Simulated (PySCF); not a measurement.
# MP2/3-21G run of CH6N2Si2 (SMILES N#C[SiH2][SiH2]N)

Aim: the vertical singlet–triplet gap of CH6N2Si2 at MP2/3-21G, from 2 runs. The job is set up through a Python script.

The calculation is run with PySCF 2.14.0.

### 1 The molecule

The species is CH6N2Si2 (11 atoms), meant as a singlet with charge 0. As SMILES, `N#C[SiH2][SiH2]N`. Geometry: relaxed at GFN2-xTB. This is one conformer, not always the lowest.

Bond lengths: N1–C2 1.147 Å, C2–Si3 1.866 Å, Si3–Si4 2.323 Å, Si4–N5 1.725 Å, Si3–H6 1.472 Å, Si3–H7 1.471 Å, Si4–H8 1.466 Å, Si4–H9 1.466 Å, N5–H10 1.006 Å, N5–H11 1.006 Å. Some angles: N1–C2–Si3 178.5°, C2–Si3–Si4 109.6°, Si3–Si4–N5 114.5°, C2–Si3–H6 102.9°, C2–Si3–H7 103.0°, Si4–Si3–H6 116.5°, Si4–Si3–H7 116.7°, Si3–Si4–H8 111.5°, Si3–Si4–H9 111.4°, N5–Si4–H8 103.8°.

### 2 A single-point energy at MP2/3-21G

The input, run.py:

```python
from pyscf import gto, scf, mp

mol = gto.M(
    atom='''
N     -3.565110     0.731070     0.785210
C     -2.443870     0.886790     0.602740
Si    -0.613840     1.092750     0.304140
Si     0.324270    -0.964440    -0.229280
N      2.022380    -0.920670    -0.531010
H     -0.147370     1.725360     1.548540
H     -0.563030     2.132520    -0.735690
H     -0.238390    -1.507490    -1.468770
H      0.186580    -1.917940     0.875300
H      2.373760    -0.504060    -1.376720
H      2.664620    -0.753900     0.225530
''',
    max_memory=1860,
    verbose=4,
    basis='3-21g',
    spin=0,
    charge=0,
)

mf = scf.RHF(mol)
mf.conv_tol = 1e-10
mf.kernel()
if not mf.converged:
    mf = mf.newton().run(mf.mo_coeff, mf.mo_occ)

pt = mp.MP2(mf, frozen=13).run()
e_final = pt.e_tot
print('E(%s) = %.9f' % ('MP2', e_final))
```

Launch:

```bash
$ OMP_NUM_THREADS=1 python run.py
```

Log:

```text
PySCF version 2.14.0

[INPUT] num. atoms = 11
[INPUT] num. electrons = 54
[INPUT] charge = 0
[INPUT] spin (= nelec alpha-beta = 2S) = 0
[INPUT] symmetry False subgroup None
[INPUT] Mole.unit = angstrom
[INPUT] Symbol           X                Y                Z      unit          X                Y                Z       unit  Magmom
[INPUT]  1 N     -3.565110000000   0.731070000000   0.785210000000 AA   -6.737081503948   1.381522077886   1.483831850270 Bohr   0.0
[INPUT]  2 C     -2.443870000000   0.886790000000   0.602740000000 AA   -4.618244984041   1.675790230003   1.139013524320 Bohr   0.0
[INPUT]  3 Si    -0.613840000000   1.092750000000   0.304140000000 AA   -1.159989484303   2.064998222618   0.574741303525 Bohr   0.0
[INPUT]  4 Si     0.324270000000  -0.964440000000  -0.229280000000 AA    0.612781490413  -1.822527463576  -0.433276405840 Bohr   0.0
[INPUT]  5 N      2.022380000000  -0.920670000000  -0.531010000000 AA    3.821744319798  -1.739814151103  -1.003463469405 Bohr   0.0
[INPUT]  6 H     -0.147370000000   1.725360000000   1.548540000000 AA   -0.278488938977   3.260457866280   2.926316492934 Bohr   0.0
[INPUT]  7 H     -0.563030000000   2.132520000000  -0.735690000000 AA   -1.063972499914   4.029878755157  -1.390252612581 Bohr   0.0
[INPUT]  8 H     -0.238390000000  -1.507490000000  -1.468770000000 AA   -0.450491810835  -2.848743235521  -2.775573039977 Bohr   0.0
[INPUT]  9 H      0.186580000000  -1.917940000000   0.875300000000 AA    0.352585100321  -3.624381323348   1.654077276832 Bohr   0.0
[INPUT] 10 H      2.373760000000  -0.504060000000  -1.376720000000 AA    4.485756285448  -0.952535350348  -2.601623750211 Bohr   0.0
[INPUT] 11 H      2.664620000000  -0.753900000000   0.225530000000 AA    5.035402026039  -1.424664525310   0.426189932873 Bohr   0.0

nuclear repulsion = 248.156410658177
number of shells = 41
number of NR pGTOs = 117
number of NR cGTOs = 65
basis = 3-21g
ecp = {}

******** <class 'pyscf.scf.hf.RHF'> ********
method = RHF
initial guess = minao
damping factor = 0
level_shift factor = 0
DIIS = <class 'pyscf.scf.diis.CDIIS'>
diis_start_cycle = 1
diis_space = 8
diis_damp = 0
SCF conv_tol = 1e-10
SCF conv_tol_grad = None
SCF max_cycles = 50
direct_scf = True
direct_scf_tol = 1e-13
Set gradient conv threshold to 1e-05
Initial guess from minao.
init E= -724.110323333102
  HOMO = -0.250494529052163  LUMO = 0.0451214609400981  gap/eV = 8.04412
cycle= 1 E= -724.145582992605  delta_E= -0.0353  |g|= 0.492  |ddm|= 3.08
  HOMO = -0.38090674294104  LUMO = 0.0628326454910706  gap/eV = 12.07476
cycle= 2 E= -724.191912395804  delta_E= -0.0463  |g|= 0.421  |ddm|= 0.841
  HOMO = -0.379025290904773  LUMO = 0.0921540739229059  gap/eV = 12.82144
cycle= 3 E= -724.228639222056  delta_E= -0.0367  |g|= 0.0549  |ddm|= 0.329
  HOMO = -0.376435998997429  LUMO = 0.100725048491645  gap/eV = 12.98421
cycle= 4 E= -724.23013969311  delta_E= -0.0015  |g|= 0.0189  |ddm|= 0.115
  HOMO = -0.375691591855555  LUMO = 0.0997874313954479  gap/eV = 12.93844
cycle= 5 E= -724.230252071467  delta_E= -0.000112  |g|= 0.00575  |ddm|= 0.0302
  HOMO = -0.377339729052386  LUMO = 0.0990897115193894  gap/eV = 12.96431
cycle= 6 E= -724.230265191728  delta_E= -1.31e-05  |g|= 0.00198  |ddm|= 0.0133
  HOMO = -0.377058559393995  LUMO = 0.0993476001668494  gap/eV = 12.96367
cycle= 7 E= -724.230266730802  delta_E= -1.54e-06  |g|= 0.000351  |ddm|= 0.00477
  HOMO = -0.37707168557965  LUMO = 0.099351227434286  gap/eV = 12.96413
cycle= 8 E= -724.230266813855  delta_E= -8.31e-08  |g|= 7.06e-05  |ddm|= 0.00124
  HOMO = -0.377070789551405  LUMO = 0.0993505426226804  gap/eV = 12.96408
cycle= 9 E= -724.230266819596  delta_E= -5.74e-09  |g|= 2.22e-05  |ddm|= 0.000295
  HOMO = -0.377073022589863  LUMO = 0.099350000731222  gap/eV = 12.96413
cycle= 10 E= -724.230266820268  delta_E= -6.72e-10  |g|= 7e-06  |ddm|= 0.000104
  HOMO = -0.377072680510763  LUMO = 0.0993502233683343  gap/eV = 12.96413
cycle= 11 E= -724.230266820347  delta_E= -7.87e-11  |g|= 3.37e-06  |ddm|= 2.08e-05
  HOMO = -0.377072671672627  LUMO = 0.0993502252583021  gap/eV = 12.96413
Extra cycle  E= -724.230266820353  delta_E= -5.68e-12  |g|= 2.23e-06  |ddm|= 5.39e-06
converged SCF energy = -724.230266820353

******** <class 'pyscf.mp.mp2.RMP2'> ********
nocc = 14, nmo = 52
frozen orbitals 13
E(RMP2) = -724.645994520894  E_corr = -0.415727700541486
E(SCS-RMP2) = -724.647415292283  E_corr = -0.417148471929896
E_corr(same-spin) = -0.0942978100614091
E_corr(oppo-spin) = -0.321429890480077
E(MP2) = -724.645994521
```

Run time: 1.3 s. Hardware: 1 thread of Arm Neoverse V1, shared host; peak memory 0.14 GiB.

### 3 The triplet, same level

The input, input.py:

```python
from pyscf import gto, mp

mol = gto.M(
    atom=[
    ('N', (-3.565110, 0.731070, 0.785210)),
    ('C', (-2.443870, 0.886790, 0.602740)),
    ('Si', (-0.613840, 1.092750, 0.304140)),
    ('Si', (0.324270, -0.964440, -0.229280)),
    ('N', (2.022380, -0.920670, -0.531010)),
    ('H', (-0.147370, 1.725360, 1.548540)),
    ('H', (-0.563030, 2.132520, -0.735690)),
    ('H', (-0.238390, -1.507490, -1.468770)),
    ('H', (0.186580, -1.917940, 0.875300)),
    ('H', (2.373760, -0.504060, -1.376720)),
    ('H', (2.664620, -0.753900, 0.225530)),
],
    basis='3-21g',
    spin=2,
    verbose=4,
    max_memory=1860,
    charge=0,
)

mf = mol.UHF()
mf.conv_tol = 1e-10
mf.kernel()
if not mf.converged:
    mf = mf.newton().run(mf.mo_coeff, mf.mo_occ)

pt = mp.MP2(mf, frozen=13).run()
energy = pt.e_tot
print('E(%s) = %.9f' % ('MP2', energy))
```

Launch:

```bash
$ OMP_NUM_THREADS=1 python input.py
```

Log:

```text
PySCF version 2.14.0

[INPUT] num. atoms = 11
[INPUT] num. electrons = 54
[INPUT] charge = 0
[INPUT] spin (= nelec alpha-beta = 2S) = 2
[INPUT] symmetry False subgroup None
[INPUT] Mole.unit = angstrom
[INPUT] Symbol           X                Y                Z      unit          X                Y                Z       unit  Magmom
[INPUT]  1 N     -3.565110000000   0.731070000000   0.785210000000 AA   -6.737081503948   1.381522077886   1.483831850270 Bohr   0.0
[INPUT]  2 C     -2.443870000000   0.886790000000   0.602740000000 AA   -4.618244984041   1.675790230003   1.139013524320 Bohr   0.0
[INPUT]  3 Si    -0.613840000000   1.092750000000   0.304140000000 AA   -1.159989484303   2.064998222618   0.574741303525 Bohr   0.0
[INPUT]  4 Si     0.324270000000  -0.964440000000  -0.229280000000 AA    0.612781490413  -1.822527463576  -0.433276405840 Bohr   0.0
[INPUT]  5 N      2.022380000000  -0.920670000000  -0.531010000000 AA    3.821744319798  -1.739814151103  -1.003463469405 Bohr   0.0
[INPUT]  6 H     -0.147370000000   1.725360000000   1.548540000000 AA   -0.278488938977   3.260457866280   2.926316492934 Bohr   0.0
[INPUT]  7 H     -0.563030000000   2.132520000000  -0.735690000000 AA   -1.063972499914   4.029878755157  -1.390252612581 Bohr   0.0
[INPUT]  8 H     -0.238390000000  -1.507490000000  -1.468770000000 AA   -0.450491810835  -2.848743235521  -2.775573039977 Bohr   0.0
[INPUT]  9 H      0.186580000000  -1.917940000000   0.875300000000 AA    0.352585100321  -3.624381323348   1.654077276832 Bohr   0.0
[INPUT] 10 H      2.373760000000  -0.504060000000  -1.376720000000 AA    4.485756285448  -0.952535350348  -2.601623750211 Bohr   0.0
[INPUT] 11 H      2.664620000000  -0.753900000000   0.225530000000 AA    5.035402026039  -1.424664525310   0.426189932873 Bohr   0.0

nuclear repulsion = 248.156410658177
number of shells = 41
number of NR pGTOs = 117
number of NR cGTOs = 65
basis = 3-21g
ecp = {}

******** <class 'pyscf.scf.uhf.UHF'> ********
method = UHF
initial guess = minao
damping factor = 0
level_shift factor = 0
DIIS = <class 'pyscf.scf.diis.CDIIS'>
diis_start_cycle = 1
diis_space = 8
diis_damp = 0
SCF conv_tol = 1e-10
SCF conv_tol_grad = None
SCF max_cycles = 50
direct_scf = True
direct_scf_tol = 1e-13
number electrons alpha = 28  beta = 26
Set gradient conv threshold to 1e-05
init E= -724.110323333102
[... the frontier-level lines of each cycle are left out ...]


cycle= 1 E= -723.890572638276  delta_E= 0.22  |g|= 0.356  |ddm|= 2.79


cycle= 2 E= -723.962702494162  delta_E= -0.0721  |g|= 0.315  |ddm|=    1
cycle= 3 E= -724.01144865176  delta_E= -0.0487  |g|= 0.0662  |ddm|= 0.29
cycle= 4 E= -724.023296265193  delta_E= -0.0118  |g|= 0.0412  |ddm|= 0.275
cycle= 5 E= -724.028842719006  delta_E= -0.00555  |g|= 0.0272  |ddm|= 0.185
cycle= 6 E= -724.033312722956  delta_E= -0.00447  |g|= 0.0165  |ddm|= 0.242
cycle= 7 E= -724.035280903293  delta_E= -0.00197  |g|= 0.00836  |ddm|= 0.255
cycle= 8 E= -724.035657931352  delta_E= -0.000377  |g|= 0.00579  |ddm|= 0.116
cycle= 9 E= -724.035842814262  delta_E= -0.000185  |g|= 0.00291  |ddm|= 0.118
cycle= 10 E= -724.035866111009  delta_E= -2.33e-05  |g|= 0.00156  |ddm|= 0.0243
cycle= 11 E= -724.035874271746  delta_E= -8.16e-06  |g|= 0.00074  |ddm|= 0.0189
cycle= 12 E= -724.035876681205  delta_E= -2.41e-06  |g|= 0.000563  |ddm|= 0.0043
cycle= 13 E= -724.035878533825  delta_E= -1.85e-06  |g|= 0.000425  |ddm|= 0.00311
cycle= 14 E= -724.035880083417  delta_E= -1.55e-06  |g|= 0.000347  |ddm|= 0.00292
cycle= 15 E= -724.035881224169  delta_E= -1.14e-06  |g|= 0.000287  |ddm|= 0.00273
cycle= 16 E= -724.03588213275  delta_E= -9.09e-07  |g|= 0.000246  |ddm|= 0.00291
cycle= 17 E= -724.035882813914  delta_E= -6.81e-07  |g|= 0.000208  |ddm|= 0.00261
cycle= 18 E= -724.035883514204  delta_E= -7e-07  |g|= 0.000137  |ddm|= 0.00374
cycle= 19 E= -724.035883863323  delta_E= -3.49e-07  |g|= 6.6e-05  |ddm|= 0.00328
cycle= 20 E= -724.035883913253  delta_E= -4.99e-08  |g|= 3.02e-05  |ddm|= 0.00113
cycle= 21 E= -724.035883919825  delta_E= -6.57e-09  |g|= 1.38e-05  |ddm|= 0.000443
cycle= 22 E= -724.035883921154  delta_E= -1.33e-09  |g|= 6.46e-06  |ddm|= 0.000284
cycle= 23 E= -724.035883921423  delta_E= -2.69e-10  |g|= 3.39e-06  |ddm|= 0.000159
cycle= 24 E= -724.035883921519  delta_E= -9.6e-11  |g|= 1.93e-06  |ddm|= 0.00012
Extra cycle  E= -724.035883921533  delta_E= -1.34e-11  |g|= 1.5e-06  |ddm|= 2.69e-05
converged SCF energy = -724.035883921533  <S^2> = 2.0147778  2S+1 = 3.0098357

******** <class 'pyscf.mp.ump2.UMP2'> ********
nocc = (np.int64(15), np.int64(13)), nmo = (52, 52)
frozen orbitals 13
E(UMP2) = -724.437891009462  E_corr = -0.402007087929273
E(SCS-UMP2) = -724.437330605164  E_corr = -0.401446683630818
E_corr(same-spin) = -0.0934174867895873
E_corr(oppo-spin) = -0.308589601139685
E(MP2) = -724.437891009
```

It took 2.1 s on 1 thread of Arm Neoverse V1, shared host; peak memory 0.14 GiB.

### 4 Results

At MP2/3-21G, 13 core orbitals frozen:

```
                                                           quantity          value
                                              singlet: total energy  -724.64599 Eh
                      singlet: dipole moment (Hartree–Fock density)         4.77 D
                       singlet: HOMO energy (Hartree–Fock orbitals)      -10.26 eV
                       singlet: LUMO energy (Hartree–Fock orbitals)        2.70 eV
                     singlet: HOMO–LUMO gap (Hartree–Fock orbitals)       12.96 eV
              singlet: correlation energy (13 core orbitals frozen)     -415.7 mEh
                                              triplet: total energy  -724.43789 Eh
                      triplet: dipole moment (Hartree–Fock density)         9.92 D
triplet: HOMO energy (Hartree–Fock orbitals) (highest over α and β)       -3.57 eV
 triplet: LUMO energy (Hartree–Fock orbitals) (lowest over α and β)       -0.83 eV
              triplet: correlation energy (13 core orbitals frozen)     -402.0 mEh
                         triplet: ⟨S²⟩ of the reference determinant          2.015
                   vertical energy of the triplet above the singlet       5.663 eV
```

At this shape the triplet lies 5.66 eV (131 kcal/mol) above the singlet.
